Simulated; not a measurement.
**BeH4: a trial structure relaxed**

Aim: relax a trial structure of BeH4 and see where it ends.

Program: an electronic-structure code. Level of theory: DFT PBE, scalar-relativistic, plane waves, PAW. These are calculated values, not measurements.

### 1 The structure to begin with

The structure is tetragonal, space group P4/mmm (No. 123). Conventional cell: a = 3.229 Å, b = 3.229 Å, c = 4.378 Å, α = 90.00°, β = 90.00°, γ = 90.00°. Be (site symmetry 4/mmm) has 8 H at 1.81 Å as nearest neighbours. Around H (site symmetry 2mm) lie 1 H at 1.65 Å and 2 Be at 1.81 Å.

As a file:

```
CELL_PARAMETERS angstrom
3.22938 0.00000 0.00000
0.00000 3.22938 0.00000
0.00000 0.00000 4.37840
ATOMIC_POSITIONS crystal
Be 0.50000 0.50000 0.50000
H 0.00000 0.50000 0.68796
H 0.50000 0.00000 0.68796
H 0.00000 0.50000 0.31204
H 0.50000 0.00000 0.31204
```

A structure generator made this guess: random cell by space group and Wyckoff sites (P4/mmm, No. 123). The dimensions are guesses.

### 2 The guess as it stands, on a coarse mesh

The input, input.yaml:

```yaml
crystal:
  lattice:
    - [3.2293772, 0.0, 0.0]
    - [0.0, 3.2293772, 0.0]
    - [0.0, 0.0, 4.3783995]
  atoms:
    - { symbol: Be, position: [0.5, 0.5, 0.5] }
    - { symbol: H, position: [0.0, 0.5, 0.68795823] }
    - { symbol: H, position: [0.5, 0.0, 0.68795823] }
    - { symbol: H, position: [0.0, 0.5, 0.31204177] }
    - { symbol: H, position: [0.5, 0.0, 0.31204177] }
basis:
  ecutwfc: 420
kpoints:
  mp_grid: { grid: [6, 6, 4] }
hamiltonian:
  xc: pbe
scf:
  occupations: { method: gaussian, width: 0.1 }
  lower_state_search: "off"
output:
  forces: true
  stress: true
  eigenvalues: true
```

Run with:

```sh
> dft run input.yaml --threads 1 --pin off --max-ram 2048MiB --backend cpu --events-out ev --progress --plain --runs-dir out
```

Output, shortened:

```text
[...]
SCF converged after 6 iterations
Free energy (F): -152.297036 eV
[...]
E sigma→0 (E₀):  -152.294050 eV
Entropy (-TS):   -0.005971 eV (-1.194 meV/atom)
Fermi energy:    -0.645834 eV
[...]
--- Forces (eV/Å), atoms counted from 1 ---
  atom   1  Be     0.00000000     0.00000000     0.00000000
  atom   2  H      0.00000000     0.00000000    -0.67371717
  atom   3  H     -0.00000000     0.00000000    -0.67371717
  atom   4  H      0.00000000     0.00000000     0.67371717
  atom   5  H      0.00000000     0.00000000     0.67371717
[...]
--- Stress (GPa, compression-positive) ---
      -18.827553       0.000000       0.000000
        0.000000     -18.827553       0.000000
        0.000000       0.000000      -7.673217
  P = ⅓ Tr σ = -15.1094 GPa (-151.094 kbar)
--- Band table (eV; the first three rows and the last of 30) ---
  k-point 0: bands = ["-9.4146", "-3.6457", "-1.3947", "3.8651", "3.8700", "4.1642", "4.1642", "10.2703"]
[...]
```

Run time: 0.89 s. Hardware: 1 thread of Arm Neoverse V1, shared host; peak memory 0.26 GiB.

From the probe: pressure -15.1 GPa, largest force 0.67 eV/Å, gap on this mesh none (metal). A cheap, loose relaxation comes first.

### 3 A loose first relaxation

Edit input.yaml of step 2 so:

```diff
@@ -24 +24,6 @@
   eigenvalues: true
+relax:
+  adjacent_minimum: "off"
+  f_tol: 0.04
+  max_steps: 70
+  cell: { stress_tol: 0.4 }
```

Run with:

```sh
> dft run input.yaml --threads 1 --pin off --max-ram 2048MiB --backend cpu --events-out ev --progress --plain --runs-dir out
```

Output:

```text
Warning: RAYON_NUM_THREADS=1 ignored (pool sized by the plan → 1); use --threads N
Engine: dft, aarch64-unknown-linux-gnu
Pseudopotentials: kind: paw
Pseudopotential: Be, paw, valence charge 2, recommended cutoff 420 eV (normal), Be.paw
Pseudopotential: H, paw, valence charge 1, recommended cutoff 420 eV (normal), H.paw
Functional definition: PBE
  parameter kappa = 0.804
  parameter beta = 0.06672455060314922
  exchange = pbe_x(kappa = kappa, mu = beta*pi^2/3)
  correlation = pbe_c(beta = beta)
Crystal: 5 atoms, lattice volume = 45.662 Å³
Basis set: ecut = 420 eV, 895 PW (Γ), exchange–correlation on 48×48×60 points (8 copies of the dense FFT grid, shifted against one another)
Bands: 8, of which v1, the nominal top of the filled ones, is band 3 counted from 1 (2 counted from 0)
Symmetry: 16 space group operations
Space group: P4/mmm (ITA 123), of the structure as read, at distance tolerance 3.6e-5 Å
k-points: 30 of 144
Non-local potential: Be, projectors of the file, l = 0: 2, l = 1: 2, l = 2: 1
Non-local potential: H, projectors of the file, l = 0: 2, l = 1: 1
PAW form: soft (Blöchl's): semilocal exchange-correlation on the pseudo side does not see the compensation charge
PAW one-centre angular grid: Be, 110 points (default); XC on 64 Gauss nodes
PAW one-centre angular grid: H, 110 points (default); XC on 64 Gauss nodes
Initial density: superposition of atomic densities (neutral atoms: chi_scale 0, normalization atom), corrected by the library's trained network
Initial wavefunctions: pseudopotential atomic-orbital guess
Functional: x = pbe(κ = 0.804, μ = 0.2195149727645171), c = pbe(β = 0.06672455060314922)
SCF iter   1: F=—  HF=-152.295881 eV  |F-HF|=—  |Δ(HF+E_count)|=         —  Δρ=4.60e-3  dr2=1.26e-2  ethr=1.77e-3  ⟨swp⟩=5.3  Hψ=1866  notcnv=0
preconditioner: auto → none  [insulator: Δε(μ)=0.180 eV  Ē_g=10.002 eV  σ=0.100 eV  W_gap=0.52  n_scr=2 (ndim 8)  ℏωp=13.5 eV  f_vac=0.000  D(μ)=1.20/eV (n_scr^D=6)  ε∞_Penn≈2.8]
SCF iter   2: F=—  HF=-152.296137 eV  |F-HF|=—  |Δ(HF+E_count)|=   2.56e-4  Δρ=2.23e-3  dr2=2.23e-3  ethr=2.10e-4  ⟨swp⟩=1.0  Hψ=480  notcnv=0
SCF iter   3: F=—  HF=-152.297007 eV  |F-HF|=—  |Δ(HF+E_count)|=   8.70e-4  Δρ=3.51e-4  dr2=3.76e-5  ethr=3.72e-5  ⟨swp⟩=2.1  Hψ=306  notcnv=0
SCF iter   4: F=—  HF=-152.297034 eV  |F-HF|=—  |Δ(HF+E_count)|=   2.75e-5  Δρ=5.72e-5  dr2=1.03e-6  ethr=6.27e-7  ⟨swp⟩=2.0  Hψ=299  notcnv=0
iter 5 did not close the SCF: its close was put off for the readings that it lacked (scf_convergence_deferred on its scf_iter line)
SCF iter   5: F=-152.297036 eV  HF=-152.297036 eV  |F-HF|=5.74e-9  |Δ(HF+E_count)|=   1.28e-6  Δρ=2.72e-6  dr2=3.32e-9  ethr=1.72e-8  ⟨swp⟩=2.1  Hψ=294  notcnv=0
SCF iter   6: F=-152.297036 eV  HF=-152.297036 eV  |F-HF|=2.26e-11  |Δ(HF+E_count)|=   7.34e-9  Δρ=2.80e-7  dr2=5.63e-11  ethr=5.53e-11  ⟨swp⟩=3.8  Hψ=975  notcnv=0
SCF 1 converged in 6 iterations: F = -152.297036 eV  dr2 = 5.63e-11
relax step   1: F+E_penalty+E_count = -152.29703574 eV  Δ(F+E_penalty+E_count) = +0.000e0 eV  max|allowed force component| = 6.737e-1 eV/Å  Δτ_max = 0.0000 Å  P = -15.109 GPa  Ω = 45.662 Å³  (6 SCF iters, dr2 threshold 1.00e-7 eV, accepted)
Crystal: 5 atoms, lattice volume = 40.632 Å³
Basis set: ecut = 420 eV, 799 PW (Γ), exchange–correlation on 48×48×60 points (8 copies of the dense FFT grid, shifted against one another)
Initial density: handed on by an earlier stage of this run
Initial wavefunctions: those handed on with the density
iter 1 solved again at ethr=7.84e-4 eV; its pass at ethr=3.10e-3 eV (dr2=4.70e-2 eV) is discarded
SCF iter   1: F=—  HF=-152.966138 eV  |F-HF|=—  |Δ(HF+E_count)|=         —  Δρ=9.35e-3  dr2=4.86e-2  ethr=7.84e-4  ⟨swp⟩=1.0  Hψ=2204  notcnv=0
preconditioner: auto → none  [insulator: Δε(μ)=0.228 eV  Ē_g=11.126 eV  σ=0.100 eV  W_gap=0.68  n_scr=2 (ndim 8)  ℏωp=14.3 eV  f_vac=0.000  D(μ)=0.57/eV (n_scr^D=2)  ε∞_Penn≈2.6]
SCF iter   2: F=—  HF=-152.952426 eV  |F-HF|=—  |Δ(HF+E_count)|=   1.37e-2  Δρ=4.09e-3  dr2=7.38e-3  ethr=7.84e-4  ⟨swp⟩=2.5  Hψ=384  notcnv=0
SCF iter   3: F=—  HF=-152.951266 eV  |F-HF|=—  |Δ(HF+E_count)|=   1.16e-3  Δρ=5.44e-4  dr2=1.10e-4  ethr=1.23e-4  ⟨swp⟩=2.0  Hψ=310  notcnv=0
SCF iter   4: F=—  HF=-152.951297 eV  |F-HF|=—  |Δ(HF+E_count)|=   3.13e-5  Δρ=2.19e-5  dr2=1.50e-7  ethr=1.84e-6  ⟨swp⟩=1.9  Hψ=299  notcnv=0
iter 5 did not close the SCF: its close was put off for the readings that it lacked (scf_convergence_deferred on its scf_iter line)
SCF iter   5: F=-152.951297 eV  HF=-152.951297 eV  |F-HF|=2.15e-8  |Δ(HF+E_count)|=   2.67e-7  Δρ=5.80e-6  dr2=5.33e-9  ethr=2.50e-9  ⟨swp⟩=2.1  Hψ=326  notcnv=0
SCF iter   6: F=-152.951297 eV  HF=-152.951297 eV  |F-HF|=2.89e-10  |Δ(HF+E_count)|=   2.42e-8  Δρ=5.55e-7  dr2=9.46e-11  ethr=8.89e-11  ⟨swp⟩=1.0  Hψ=705  notcnv=0
SCF 2 converged in 6 iterations: F = -152.951297 eV  dr2 = 9.46e-11
relax step   2: F+E_penalty+E_count = -152.95129725 eV  Δ(F+E_penalty+E_count) = -6.543e-1 eV  max|allowed force component| = 3.164e-1 eV/Å  Δτ_max = 0.0772 Å  P = -11.375 GPa  Ω = 40.632 Å³  energy of the carried Pulay correction = +4.875e-3 eV  (6 SCF iters, dr2 threshold 5.00e-7 eV, accepted)
Crystal: 5 atoms, lattice volume = 36.404 Å³
Basis set: ecut = 420 eV, 691 PW (Γ), exchange–correlation on 48×48×60 points (8 copies of the dense FFT grid, shifted against one another)
iter 1 solved again at ethr=8.08e-4 eV; its pass at ethr=3.10e-3 eV (dr2=4.85e-2 eV) is discarded
SCF iter   1: F=—  HF=-153.315535 eV  |F-HF|=—  |Δ(HF+E_count)|=         —  Δρ=9.05e-3  dr2=5.02e-2  ethr=8.08e-4  ⟨swp⟩=1.0  Hψ=2199  notcnv=0
preconditioner: auto → none  [insulator: Δε(μ)=0.276 eV  Ē_g=12.075 eV  σ=0.100 eV  W_gap=0.82  n_scr=2 (ndim 8)  ℏωp=15.1 eV  f_vac=0.000  D(μ)=0.60/eV (n_scr^D=2)  ε∞_Penn≈2.6]
SCF iter   2: F=—  HF=-153.299024 eV  |F-HF|=—  |Δ(HF+E_count)|=   1.65e-2  Δρ=3.82e-3  dr2=6.91e-3  ethr=8.08e-4  ⟨swp⟩=2.8  Hψ=429  notcnv=0
SCF iter   3: F=—  HF=-153.297470 eV  |F-HF|=—  |Δ(HF+E_count)|=   1.55e-3  Δρ=5.97e-4  dr2=1.12e-4  ethr=1.15e-4  ⟨swp⟩=2.1  Hψ=317  notcnv=0
SCF iter   4: F=—  HF=-153.297519 eV  |F-HF|=—  |Δ(HF+E_count)|=   4.90e-5  Δρ=2.19e-5  dr2=1.27e-7  ethr=1.87e-6  ⟨swp⟩=2.0  Hψ=305  notcnv=0
iter 5 did not close the SCF: its close was put off for the readings that it lacked (scf_convergence_deferred on its scf_iter line)
SCF iter   5: F=-153.297520 eV  HF=-153.297520 eV  |F-HF|=1.60e-8  |Δ(HF+E_count)|=   2.71e-7  Δρ=5.60e-6  dr2=4.31e-9  ethr=2.12e-9  ⟨swp⟩=2.0  Hψ=329  notcnv=0
SCF iter   6: F=-153.297520 eV  HF=-153.297520 eV  |F-HF|=2.05e-10  |Δ(HF+E_count)|=   1.80e-8  Δρ=4.29e-7  dr2=5.07e-11  ethr=7.18e-11  ⟨swp⟩=1.0  Hψ=702  notcnv=0
the search or the solves at the SCF's close seem to have found levels that the self-consistency loop had missed (the run counts 1). By its estimate they hold under 1e-12 electrons; where the run keeps them, the occupations were computed again with them
SCF 3 converged in 6 iterations: F = -153.297520 eV  dr2 = 5.07e-11
relax step   3: F+E_penalty+E_count = -153.29751967 eV  Δ(F+E_penalty+E_count) = -3.462e-1 eV  max|allowed force component| = 6.154e-2 eV/Å  Δτ_max = 0.0268 Å  P = -6.456 GPa  Ω = 36.404 Å³  energy of the carried Pulay correction = +9.437e-3 eV  (6 SCF iters, dr2 threshold 5.00e-7 eV, accepted)
[... from here on, the SCF cycles and remarks between the steps are left out ...]
relax step   4: F+E_penalty+E_count = -153.43352709 eV  Δ(F+E_penalty+E_count) = -1.360e-1 eV  max|allowed force component| = 2.185e-1 eV/Å  Δτ_max = 0.0161 Å  P = -0.757 GPa  Ω = 32.510 Å³  energy of the carried Pulay correction = +1.408e-2 eV  (6 SCF iters, dr2 threshold 5.00e-7 eV, accepted)
relax step   5: F+E_penalty+E_count = -153.47670279 eV  Δ(F+E_penalty+E_count) = -4.318e-2 eV  max|allowed force component| = 2.902e-1 eV/Å  Δτ_max = 0.1081 Å  P = +2.563 GPa  Ω = 28.831 Å³  energy of the carried Pulay correction = +1.891e-2 eV  (6 SCF iters, dr2 threshold 5.00e-7 eV, accepted)
relax step   6: F+E_penalty+E_count = -153.66703420 eV  Δ(F+E_penalty+E_count) = -1.903e-1 eV  max|allowed force component| = 1.030e-2 eV/Å  Δτ_max = 0.1782 Å  P = +1.328 GPa  Ω = 25.753 Å³  energy of the carried Pulay correction = +2.332e-2 eV  (6 SCF iters, dr2 threshold 5.00e-7 eV, accepted)
relax step   7: F+E_penalty+E_count = -153.67278800 eV  Δ(F+E_penalty+E_count) = -5.754e-3 eV  max|allowed force component| = 2.431e-2 eV/Å  Δτ_max = 0.0314 Å  P = -0.085 GPa  Ω = 26.906 Å³  energy of the carried Pulay correction = +2.162e-2 eV  (6 SCF iters, dr2 threshold 5.00e-7 eV, accepted)
relax step   8: F+E_penalty+E_count = -153.66236669 eV  Δ(F+E_penalty+E_count) = +1.042e-2 eV  max|allowed force component| = 2.268e-1 eV/Å  Δτ_max = 0.0080 Å  P = -0.885 GPa  Ω = 27.589 Å³  energy of the carried Pulay correction = +2.064e-2 eV  (6 SCF iters, dr2 threshold 5.00e-7 eV, rejected (line search))
relax step   9: F+E_penalty+E_count = -153.67722917 eV  Δ(F+E_penalty+E_count) = -4.441e-3 eV  max|allowed force component| = 1.175e-2 eV/Å  Δτ_max = 0.0163 Å  P = +0.079 GPa  Ω = 27.305 Å³  energy of the carried Pulay correction = +2.105e-2 eV  (6 SCF iters, accepted)
relax step  10: F+E_penalty+E_count = -153.67904021 eV  Δ(F+E_penalty+E_count) = -1.811e-3 eV  max|allowed force component| = 1.435e-2 eV/Å  Δτ_max = 0.0214 Å  P = +0.031 GPa  Ω = 27.902 Å³  energy of the carried Pulay correction = +2.020e-2 eV  (6 SCF iters, dr2 threshold 4.89e-7 eV, accepted)
relax step  11: F+E_penalty+E_count = -153.68106539 eV  Δ(F+E_penalty+E_count) = -2.025e-3 eV  max|allowed force component| = 5.786e-3 eV/Å  Δτ_max = 0.0221 Å  P = +0.099 GPa  Ω = 28.500 Å³  energy of the carried Pulay correction = +1.936e-2 eV  (6 SCF iters, accepted)
relax step  12: F+E_penalty+E_count = -153.68237321 eV  Δ(F+E_penalty+E_count) = -1.308e-3 eV  max|allowed force component| = 2.125e-2 eV/Å  Δτ_max = 0.0433 Å  P = +0.287 GPa  Ω = 29.734 Å³  energy of the carried Pulay correction = +1.768e-2 eV  (5 SCF iters, dr2 threshold 5.00e-7 eV, accepted)
relax step  13: F+E_penalty+E_count = -153.68236055 eV  Δ(F+E_penalty+E_count) = +1.266e-5 eV  max|allowed force component| = 3.732e-5 eV/Å  Δτ_max = 0.0021 Å  P = +0.035 GPa  Ω = 29.920 Å³  energy of the carried Pulay correction = +1.743e-2 eV  (4 SCF iters, dr2 threshold 5.00e-7 eV, accepted)
Basis set: ecut = 420 eV, 561 PW (Γ), exchange–correlation on 36×36×72 points (8 copies of the dense FFT grid, shifted against one another)
Initial wavefunctions: pseudopotential atomic-orbital guess (no wavefunctions were taken with the density)
iter 1 solved again at ethr=7.92e-7 eV; its pass at ethr=3.10e-3 eV (dr2=4.75e-5 eV) is discarded
SCF iter   1: F=—  HF=-153.681031 eV  |F-HF|=—  |Δ(HF+E_count)|=         —  Δρ=7.53e-4  dr2=1.18e-5  ethr=7.92e-7  ⟨swp⟩=2.1  Hψ=2415  notcnv=0
preconditioner: auto → none  [insulator: Δε(μ)=0.424 eV  Ē_g=13.332 eV  σ=0.100 eV  W_gap=1.00  n_scr=2 (ndim 8)  ℏωp=16.6 eV  f_vac=0.010  D(μ)=0.00/eV (n_scr^D=0)  ε∞_Penn≈2.6]
SCF iter   2: F=—  HF=-153.681384 eV  |F-HF|=—  |Δ(HF+E_count)|=   3.53e-4  Δρ=3.81e-4  dr2=3.02e-6  ethr=1.96e-7  ⟨swp⟩=2.4  Hψ=332  notcnv=0
SCF iter   3: F=—  HF=-153.681544 eV  |F-HF|=—  |Δ(HF+E_count)|=   1.60e-4  Δρ=1.84e-5  dr2=1.53e-7  ethr=5.03e-8  ⟨swp⟩=2.0  Hψ=327  notcnv=0
iter 4 did not close the SCF: its close was put off for the readings that it lacked (scf_convergence_deferred on its scf_iter line)
SCF iter   4: F=-153.681544 eV  HF=-153.681544 eV  |F-HF|=5.60e-9  |Δ(HF+E_count)|=   1.47e-7  Δρ=3.01e-6  dr2=2.58e-9  ethr=2.56e-9  ⟨swp⟩=1.7  Hψ=276  notcnv=0
iter 5 did not close the SCF: its close was put off for the readings that it lacked (scf_convergence_deferred on its scf_iter line)
SCF iter   5: F=-153.681544 eV  HF=-153.681544 eV  |F-HF|=8.36e-10  |Δ(HF+E_count)|=   5.76e-9  Δρ=8.64e-7  dr2=7.64e-11  ethr=4.31e-11  ⟨swp⟩=2.2  Hψ=312  notcnv=0
SCF iter   6: F=-153.681544 eV  HF=-153.681544 eV  |F-HF|=1.71e-13  |Δ(HF+E_count)|=  8.62e-10  Δρ=2.66e-8  dr2=4.16e-13  ethr=1.27e-12  ⟨swp⟩=1.2  Hψ=694  notcnv=0
SCF 14 converged in 6 iterations: F = -153.681544 eV  dr2 = 4.16e-13
relax step  14: F+E_penalty+E_count = -153.68154450 eV  Δ(F+E_penalty+E_count) = +8.161e-4 eV  max|allowed force component| = 2.703e-3 eV/Å  Δτ_max = 0.0000 Å  P = +0.009 GPa  Ω = 29.920 Å³  stress off target by 3.15e-1 GPa  SCF on the basis re-selected at this cell (its energy is not comparable with the rows above)  (6 SCF iters)
basis re-selected at this cell: Δ(F+E_penalty+E_count) = +8.161e-4 eV, ΔP = -0.026 GPa vs the last step (what re-selecting the basis moved, of the pressure what is left beyond the Pulay correction that the steps carried, after the strain that the cell walked since its last selection, with what the two solves' SCF thresholds leave and, on support functions, any second-order correction that the steps lacked; it is no measure of the basis error at this ecutwfc). The dense FFT grid was sized anew with the basis: this SCF ran on 18×18×36 points, the steps before it on 24×24×30, so part of this shift can come from that change (see relax.cell in the input reference). This SCF's stress stands 3.15e-1 GPa from its target on what of the cell is left free (relax.cell.stress_tol is 4.00e-1 GPa) and its largest allowed force component is 2.70e-3 eV/Å (relax.f_tol is 4.00e-2 eV/Å): within both
SCF converged after 6 iterations
Free energy (F): -153.681544 eV
Harris-Foulkes:  -153.681544 eV  (|F-HF|=1.71e-13)
Internal energy: -153.681520 eV  (E = F + TS)
E sigma→0 (E₀):  -153.681532 eV
Entropy (-TS):   -0.000024 eV (-0.005 meV/atom)
Fermi energy:    1.700513 eV
--- Per-component energies (eV) ---
  E_band       = -23.621521
  E_kinetic    = 73.172199
  E_local      = -89.760333  (includes V_loc(G=0)·N_el)
  E_nonlocal   = 9.828246
  E_hartree    = 26.391922
  E_xc         = -54.705598
  E_vxc        = -66.045133  (∫ρ·V_xc dr)
  E_paw        = -61.320704  (= ΣΔE_a)
  E_vpaw       = -3.596037  (= ΣTr[D̂ρ^β])
  E_aug_tail   = -0.004300  (compensation charges beyond the density's cutoff)
  E_ewald      = -57.282952
  E_smearing   = -0.000024  (= −TS)
  E_closure    = 0.000000  (closes the sum)
  Σ components = -153.681544   (vs F -153.681544, Δ=0.00e0)
--- Forces (eV/Å), atoms counted from 1 ---
  atom   1  Be     0.00000000     0.00000000     0.00000000
  atom   2  H      0.00000000     0.00000000     0.00270341
  atom   3  H      0.00000000     0.00000000     0.00270341
  atom   4  H      0.00000000     0.00000000    -0.00270341
  atom   5  H      0.00000000     0.00000000    -0.00270341
  max |Σ_I F_I| component: 4.34e-19 eV/Å
--- Stress (GPa, compression-positive) ---
       -0.144227       0.000000       0.000000
        0.000000      -0.144227       0.000000
        0.000000       0.000000       0.315417
  P = ⅓ Tr σ = 0.0090 GPa (0.090 kbar)
--- Band table (eV; the first three rows and the last of 30) ---
  k-point 0: bands = ["-10.2747", "-6.8457", "3.1043", "6.5292", "9.5509", "11.4789", "11.4789", "15.0469"]
  k-point 1: bands = ["-10.1740", "-7.1149", "4.1878", "6.5795", "9.4429", "10.9686", "11.4989", "11.4989"]
  k-point 2: bands = ["-10.0586", "-7.3857", "6.6331", "6.8196", "7.2205", "9.3341", "11.5192", "11.5192"]
  k-point 29: bands = ["-2.7206", "-2.7206", "1.9055", "1.9055", "6.2132", "6.3498", "6.9630", "11.1075"]
--- Relaxed structure (13 steps of the walk, 12 accepted, 1 SCFs on fresh bases) ---
  F+E_penalty+E_count = -153.68154450 eV   max|allowed force component| = 2.703e-3 eV/Å   (the final SCF, on the basis selected at the relaxed cell)
  cell:  # Å, volume = 29.9201 Å³
    - [2.4475891565757224, -4.3611330729188245e-33, 0.0]
    - [-4.3611330729188245e-33, 2.4475891565757224, 0.0]
    - [0.0, 0.0, 4.994437925935099]
  atoms:
    - { symbol: Be, position: [0.5, 0.5, 0.5] }
    - { symbol: H, position: [-6.054053407844812e-35, 0.5, 0.7020709034405574] }
    - { symbol: H, position: [0.5, -2.9504410355114713e-35, 0.7020709034405574] }
    - { symbol: H, position: [-6.802438076347022e-35, 0.5, 0.2979290965594426] }
    - { symbol: H, position: [0.5, 3.386076624647385e-35, 0.2979290965594426] }
```

Run time: 13 s. Hardware: 1 thread of Arm Neoverse V1, shared host; peak memory 0.28 GiB.

The steps of the relaxation:

| step | energy from step 1 (eV/cell) | largest force component (eV/Å) | pressure (GPa) | volume (Å³) |
| --- | --- | --- | --- | --- |
| 1 | 0.0000 | 0.6737 | -15.11 | 45.66 |
| 2 | -0.6543 | 0.3164 | -11.38 | 40.63 |
| 3 | -1.0005 | 0.0615 | -6.46 | 36.40 |
| 4 | -1.1365 | 0.2185 | -0.76 | 32.51 |
| 5 | -1.1797 | 0.2902 | 2.56 | 28.83 |
| 6 | -1.3700 | 0.0103 | 1.33 | 25.75 |
| 7 | -1.3758 | 0.0243 | -0.09 | 26.91 |
| 8 | -1.3653 | 0.2268 | -0.88 | 27.59 |
| 9 | -1.3802 | 0.0117 | 0.08 | 27.31 |
| 10 | -1.3820 | 0.0143 | 0.03 | 27.90 |
| 11 | -1.3840 | 0.0058 | 0.10 | 28.50 |
| 12 | -1.3853 | 0.0212 | 0.29 | 29.73 |
| 13 | -1.3853 | 0.0000 | 0.03 | 29.92 |
| 14 | -1.3845 | 0.0027 | 0.01 | 29.92 |

Step 1 is the start. Step 14 repeats the geometry before it on a plane-wave basis chosen anew for that cell, so its energy need not be comparable with the rows above. Step 8 was tried and not accepted.

|  | before | after | change |
| --- | --- | --- | --- |
| a (Å) | 3.229 | 2.448 | -24.2 % |
| b (Å) | 3.229 | 2.448 | -24.2 % |
| c (Å) | 4.378 | 4.994 | +14.1 % |
| volume (Å³/atom) | 9.13 | 5.98 | -34.5 % |
| shortest distance (Å) | 1.646 | 1.586 | -3.6 % |
| space group (0.01 Å) | P4/mmm | P4/mmm | same |

Forces and stress were held to the start's 16 operations: a distortion of lower symmetry was not tested.

(Part 1 of 2 ends here.)
